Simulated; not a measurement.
# Si64O defect cell: relaxing the atoms and nudged elastic band, part 2 of 3

Aim: for Si64O defect cell, 3 runs in a chain (relaxing the atoms and nudged elastic band).

DFT PBE, scalar-relativistic, plane waves, PAW.

## (4) Nudged elastic band

It takes the final geometry of step 2.

File input.yaml:

```yaml
crystal:
  lattice:
    - [10.862, 0.0, 0.0]
    - [0.0, 10.862, 0.0]
    - [0.0, 0.0, 10.862]
  atoms:
    - { symbol: Si, position: [-0.0004702339, 0.0004270667, 0.0004270667] }
    - { symbol: Si, position: [0.0029783891, 0.0037909453, 0.4990816766] }
    - { symbol: Si, position: [0.0029783891, 0.4990816766, 0.0037909453] }
    - { symbol: Si, position: [-0.0012839203, 0.5007785423, 0.5007785423] }
    - { symbol: Si, position: [0.5000984669, -0.0024274337, -0.0024274337] }
    - { symbol: Si, position: [0.4993062634, 0.0005667246, 0.5000188474] }
    - { symbol: Si, position: [0.4993062634, 0.5000188474, 0.0005667246] }
    - { symbol: Si, position: [0.4818970585, 0.4767853075, 0.4767853075] }
    - { symbol: Si, position: [-0.0018706477, 0.2498923287, 0.2498923287] }
    - { symbol: Si, position: [-0.0020694317, 0.2512585114, 0.7479240122] }
    - { symbol: Si, position: [-0.0020694317, 0.7479240122, 0.2512585114] }
    - { symbol: Si, position: [0.0027576964, 0.7523267344, 0.7523267344] }
    - { symbol: Si, position: [0.4954881122, 0.23891558, 0.23891558] }
    - { symbol: Si, position: [0.5005750584, 0.2519993811, 0.7489157011] }
    - { symbol: Si, position: [0.5005750584, 0.7489157011, 0.2519993811] }
    - { symbol: Si, position: [0.4989313253, 0.7525033362, 0.7525033362] }
    - { symbol: Si, position: [0.2482564368, -0.0023994114, 0.2490270055] }
    - { symbol: Si, position: [0.2509203618, 0.00103853, 0.7495047036] }
    - { symbol: Si, position: [0.2468305245, 0.4978608688, 0.2476527679] }
    - { symbol: Si, position: [0.2490068343, 0.5002122986, 0.7495001137] }
    - { symbol: Si, position: [0.7494556434, 0.0001312345, 0.2514137622] }
    - { symbol: Si, position: [0.7503597182, 0.002514808, 0.7510567352] }
    - { symbol: Si, position: [0.7462440223, 0.4991456084, 0.252152671] }
    - { symbol: Si, position: [0.7600938128, 0.5043042964, 0.7624926561] }
    - { symbol: Si, position: [0.2482564368, 0.2490270055, -0.0023994114] }
    - { symbol: Si, position: [0.2468305245, 0.2476527679, 0.4978608688] }
    - { symbol: Si, position: [0.2509203618, 0.7495047036, 0.00103853] }
    - { symbol: Si, position: [0.2490068343, 0.7495001137, 0.5002122986] }
    - { symbol: Si, position: [0.7494556434, 0.2514137622, 0.0001312345] }
    - { symbol: Si, position: [0.7462440223, 0.252152671, 0.4991456084] }
    - { symbol: Si, position: [0.7503597182, 0.7510567352, 0.002514808] }
    - { symbol: Si, position: [0.7600938128, 0.7624926561, 0.5043042964] }
    - { symbol: Si, position: [0.1242783509, 0.1251516867, 0.1251516867] }
    - { symbol: Si, position: [0.1250886949, 0.1259580786, 0.6252456896] }
    - { symbol: Si, position: [0.1250886949, 0.6252456896, 0.1259580786] }
    - { symbol: Si, position: [0.1240005213, 0.6255821461, 0.6255821461] }
    - { symbol: Si, position: [0.6262784664, 0.1197148792, 0.1197148792] }
    - { symbol: Si, position: [0.6244224021, 0.1255307258, 0.6248310729] }
    - { symbol: Si, position: [0.6244224021, 0.6248310729, 0.1255307258] }
    - { symbol: Si, position: [0.6499307945, 0.6450523455, 0.6450523455] }
    - { symbol: Si, position: [0.1223970256, 0.3749371084, 0.3749371084] }
    - { symbol: Si, position: [0.1235309532, 0.3750515005, 0.8737862272] }
    - { symbol: Si, position: [0.1235309532, 0.8737862272, 0.3750515005] }
    - { symbol: Si, position: [0.1275423602, 0.8767702813, 0.8767702813] }
    - { symbol: Si, position: [0.6188842066, 0.3607345013, 0.3607345013] }
    - { symbol: Si, position: [0.6253378971, 0.3774075253, 0.8750948794] }
    - { symbol: Si, position: [0.6253378971, 0.8750948794, 0.3774075253] }
    - { symbol: Si, position: [0.6265349429, 0.8750655517, 0.8750655517] }
    - { symbol: Si, position: [0.3727561712, 0.1223995387, 0.3735305174] }
    - { symbol: Si, position: [0.3765066382, 0.1256966983, 0.8741097905] }
    - { symbol: Si, position: [0.3687038122, 0.6242769941, 0.3705787412] }
    - { symbol: Si, position: [0.374805592, 0.6243054927, 0.8749765567] }
    - { symbol: Si, position: [0.8735308629, 0.1265876549, 0.3765383898] }
    - { symbol: Si, position: [0.8751810344, 0.1270488454, 0.8758396706] }
    - { symbol: Si, position: [0.8716335936, 0.6252936177, 0.3780665876] }
    - { symbol: Si, position: [0.8829402746, 0.6286248198, 0.8836771014] }
    - { symbol: Si, position: [0.3727561712, 0.3735305174, 0.1223995387] }
    - { symbol: Si, position: [0.3687038122, 0.3705787412, 0.6242769941] }
    - { symbol: Si, position: [0.3765066382, 0.8741097905, 0.1256966983] }
    - { symbol: Si, position: [0.374805592, 0.8749765567, 0.6243054927] }
    - { symbol: Si, position: [0.8735308629, 0.3765383898, 0.1265876549] }
    - { symbol: Si, position: [0.8716335936, 0.3780665876, 0.6252936177] }
    - { symbol: Si, position: [0.8751810344, 0.8758396706, 0.1270488454] }
    - { symbol: Si, position: [0.8829402746, 0.8836771014, 0.6286248198] }
    - { symbol: O, position: [0.5968653548, 0.5453933736, 0.5453933736] }
scf:
  occupations: { method: fixed }
output:
  forces: true
  stress: false
kpoints:
  mp_grid: { grid: [2, 2, 2], shift: [0.5, 0.5, 0.5] }
hamiltonian:
  xc: pbe
  pseudopotentials: { kind: paw, paw: { folder: soft_1 } }
neb:
  images: 7
  f_tol: 0.06
  max_iterations: 70
  final_atoms:
    - { symbol: Si, position: [-0.0004702345, -0.0004270671, -0.0004270671] }
    - { symbol: Si, position: [0.00297839, -0.0037909477, 0.5009183229] }
    - { symbol: Si, position: [0.00297839, 0.5009183229, -0.0037909477] }
    - { symbol: Si, position: [-0.0012839186, 0.4992214598, 0.4992214598] }
    - { symbol: Si, position: [0.5000984658, 0.0024274346, 0.0024274346] }
    - { symbol: Si, position: [0.4993062621, -0.0005667261, 0.4999811527] }
    - { symbol: Si, position: [0.4993062621, 0.4999811527, -0.0005667261] }
    - { symbol: Si, position: [0.4818970663, 0.5232146903, 0.5232146903] }
    - { symbol: Si, position: [0.002757693, 0.2476732663, 0.2476732663] }
    - { symbol: Si, position: [-0.0020694327, 0.2520759871, 0.7487414895] }
    - { symbol: Si, position: [-0.0020694327, 0.7487414895, 0.2520759871] }
    - { symbol: Si, position: [-0.0018706473, 0.7501076705, 0.7501076705] }
    - { symbol: Si, position: [0.4989313157, 0.2474966695, 0.2474966695] }
    - { symbol: Si, position: [0.5005750594, 0.2510842963, 0.7480006202] }
    - { symbol: Si, position: [0.5005750594, 0.7480006202, 0.2510842963] }
    - { symbol: Si, position: [0.4954881147, 0.7610844214, 0.7610844214] }
    - { symbol: Si, position: [0.2509203594, -0.0010385316, 0.2504952951] }
    - { symbol: Si, position: [0.2482564364, 0.002399409, 0.750972993] }
    - { symbol: Si, position: [0.2490068308, 0.4997877012, 0.2504998851] }
    - { symbol: Si, position: [0.2468305275, 0.5021391295, 0.7523472292] }
    - { symbol: Si, position: [0.7503597172, -0.0025148055, 0.248943266] }
    - { symbol: Si, position: [0.7494556448, -0.0001312348, 0.7485862391] }
    - { symbol: Si, position: [0.760093812, 0.4956957051, 0.2375073447] }
    - { symbol: Si, position: [0.7462440224, 0.5008543921, 0.7478473328] }
    - { symbol: Si, position: [0.2509203594, 0.2504952951, -0.0010385316] }
    - { symbol: Si, position: [0.2490068308, 0.2504998851, 0.4997877012] }
    - { symbol: Si, position: [0.2482564364, 0.750972993, 0.002399409] }
    - { symbol: Si, position: [0.2468305275, 0.7523472292, 0.5021391295] }
    - { symbol: Si, position: [0.7503597172, 0.248943266, -0.0025148055] }
    - { symbol: Si, position: [0.760093812, 0.2375073447, 0.4956957051] }
    - { symbol: Si, position: [0.7494556448, 0.7485862391, -0.0001312348] }
    - { symbol: Si, position: [0.7462440224, 0.7478473328, 0.5008543921] }
    - { symbol: Si, position: [0.1275423577, 0.123229719, 0.123229719] }
    - { symbol: Si, position: [0.1235309522, 0.126213772, 0.6249485006] }
    - { symbol: Si, position: [0.1235309522, 0.6249485006, 0.126213772] }
    - { symbol: Si, position: [0.1223970283, 0.6250628925, 0.6250628925] }
    - { symbol: Si, position: [0.6265349399, 0.1249344509, 0.1249344509] }
    - { symbol: Si, position: [0.6253378978, 0.124905117, 0.6225924758] }
    - { symbol: Si, position: [0.6253378978, 0.6225924758, 0.124905117] }
    - { symbol: Si, position: [0.6188842085, 0.6392655013, 0.6392655013] }
    - { symbol: Si, position: [0.1240005195, 0.3744178549, 0.3744178549] }
    - { symbol: Si, position: [0.1250886951, 0.3747543101, 0.874041919] }
    - { symbol: Si, position: [0.1250886951, 0.874041919, 0.3747543101] }
    - { symbol: Si, position: [0.1242783497, 0.8748483125, 0.8748483125] }
    - { symbol: Si, position: [0.6499307923, 0.3549476543, 0.3549476543] }
    - { symbol: Si, position: [0.6244224013, 0.3751689273, 0.8744692745] }
    - { symbol: Si, position: [0.6244224013, 0.8744692745, 0.3751689273] }
    - { symbol: Si, position: [0.6262784675, 0.8802851231, 0.8802851231] }
    - { symbol: Si, position: [0.3748055871, 0.1250234396, 0.3756945081] }
    - { symbol: Si, position: [0.3765066368, 0.1258902077, 0.8743033011] }
    - { symbol: Si, position: [0.3687038177, 0.6294212525, 0.3757230019] }
    - { symbol: Si, position: [0.3727561716, 0.6264694829, 0.8776004581] }
    - { symbol: Si, position: [0.8829402746, 0.1163228982, 0.3713751816] }
    - { symbol: Si, position: [0.8751810337, 0.1241603301, 0.8729511564] }
    - { symbol: Si, position: [0.8716335948, 0.6219334152, 0.3747063837] }
    - { symbol: Si, position: [0.8735308633, 0.6234616116, 0.8734123447] }
    - { symbol: Si, position: [0.3748055871, 0.3756945081, 0.1250234396] }
    - { symbol: Si, position: [0.3687038177, 0.3757230019, 0.6294212525] }
    - { symbol: Si, position: [0.3765066368, 0.8743033011, 0.1258902077] }
    - { symbol: Si, position: [0.3727561716, 0.8776004581, 0.6264694829] }
    - { symbol: Si, position: [0.8829402746, 0.3713751816, 0.1163228982] }
    - { symbol: Si, position: [0.8716335948, 0.3747063837, 0.6219334152] }
    - { symbol: Si, position: [0.8751810337, 0.8729511564, 0.1241603301] }
    - { symbol: Si, position: [0.8735308633, 0.8734123447, 0.6234616116] }
    - { symbol: O, position: [0.5968653712, 0.4546066314, 0.4546066314] }
```

Launch:

```
$ dft run input.yaml --threads 8 --pin off --max-ram 16384MiB --backend cpu --events-out ev --progress --plain --runs-dir out
```

The program printed, cut to the lines that bear on the results:

```text
Warning: neb: disabling space-group detection — the band's intermediate images generally break the endpoint symmetry, so no spatial operation reduces the k-mesh or symmetrises the density, except that a semilocal band can use its path's symmetry ahead of convergence; time reversal is [...]
Warning: RAYON_NUM_THREADS=8 ignored (pool sized by the plan → 8); use --threads N
[...]
Pseudopotentials: kind: paw
Pseudopotential: Si, paw, valence charge 4, recommended cutoff 420 eV (normal), <dir>
Pseudopotential: O, paw, valence charge 6, recommended cutoff 420 eV (normal), <dir>
Functional definition: PBE
[...]
Crystal: 65 atoms, lattice volume = 1281.532 Å³
Basis set: ecut = 420 eV, 25173 PW (Γ), exchange–correlation on 150×150×150 points (8 copies of the dense FFT grid, shifted against one another)
Bands: 196, of which v1, the nominal top of the filled ones, is band 131 counted from 1 (130 counted from 0)
Symmetry: 1 space group operations
k-points: 4 of 8 (time reversal used)
[...]
SCF iter   1: F=—  HF=-41273.306894 eV  |F-HF|=—  |Δ(HF+E_count)|=         —  Δρ=7.47e-2  dr2=1.69e2  ethr=3.10e-3  ⟨swp⟩=5.0  Hψ=2805  notcnv=0  defer=235
[...]
NSCF: frozen V_eff on 4 k-points
NEB image 8
[...]
SCF iter   5: F=—  HF=-41259.001091 eV  |F-HF|=—  |Δ(HF+E_count)|=   2.51e-1  Δρ=2.78e-3  dr2=2.49e-1  ethr=6.85e-4  ⟨swp⟩=2.0  Hψ=1352  notcnv=0  defer=248
```

## (5) More of the same log

Output, continued, cut to the lines that bear on the results:

```text
SCF iter   6: F=—  HF=-41258.976617 eV  |F-HF|=—  |Δ(HF+E_count)|=   2.45e-2  Δρ=1.19e-3  dr2=3.56e-2  ethr=9.50e-5  ⟨swp⟩=3.0  Hψ=1091  notcnv=0  defer=251
[...]
NSCF: frozen V_eff on 4 k-points
NEB end point (image 0): max|allowed force component| = 5.363e-3 eV/Å (the criterion of neb.relax_end_points is 1.200e-2)
NEB end point (image 8): max|allowed force component| = 5.362e-3 eV/Å (the criterion of neb.relax_end_points is 1.200e-2)
NEB image 1
Symmetry: 2 space group operations
k-points: 3 of 8 (time reversal used)
[...]
NEB image 2
[...]
NEB image 3
[...]
NEB image 4
[...]
NEB image 5
[...]
NEB image 6
[...]
NEB image 7
[...]
SCF iter   7: F=—  HF=-41258.174355 eV  |F-HF|=—  |Δ(HF+E_count)|=   1.38e-3  Δρ=8.48e-5  dr2=4.02e-4  ethr=2.83e-6  ⟨swp⟩=3.0  Hψ=948  notcnv=0  defer=189
```

(Part 2 of 3 ends here.)

Wall time of the runs with 65 atoms in the input: PBE relaxation (2 runs), 50 to 51 s each; PBE path search, 12 min. They ran on 8 threads of Intel Xeon 6975P-C (Granite Rapids). This isn't a like-for-like benchmark. The hosts were shared with other jobs. The program was a development build.
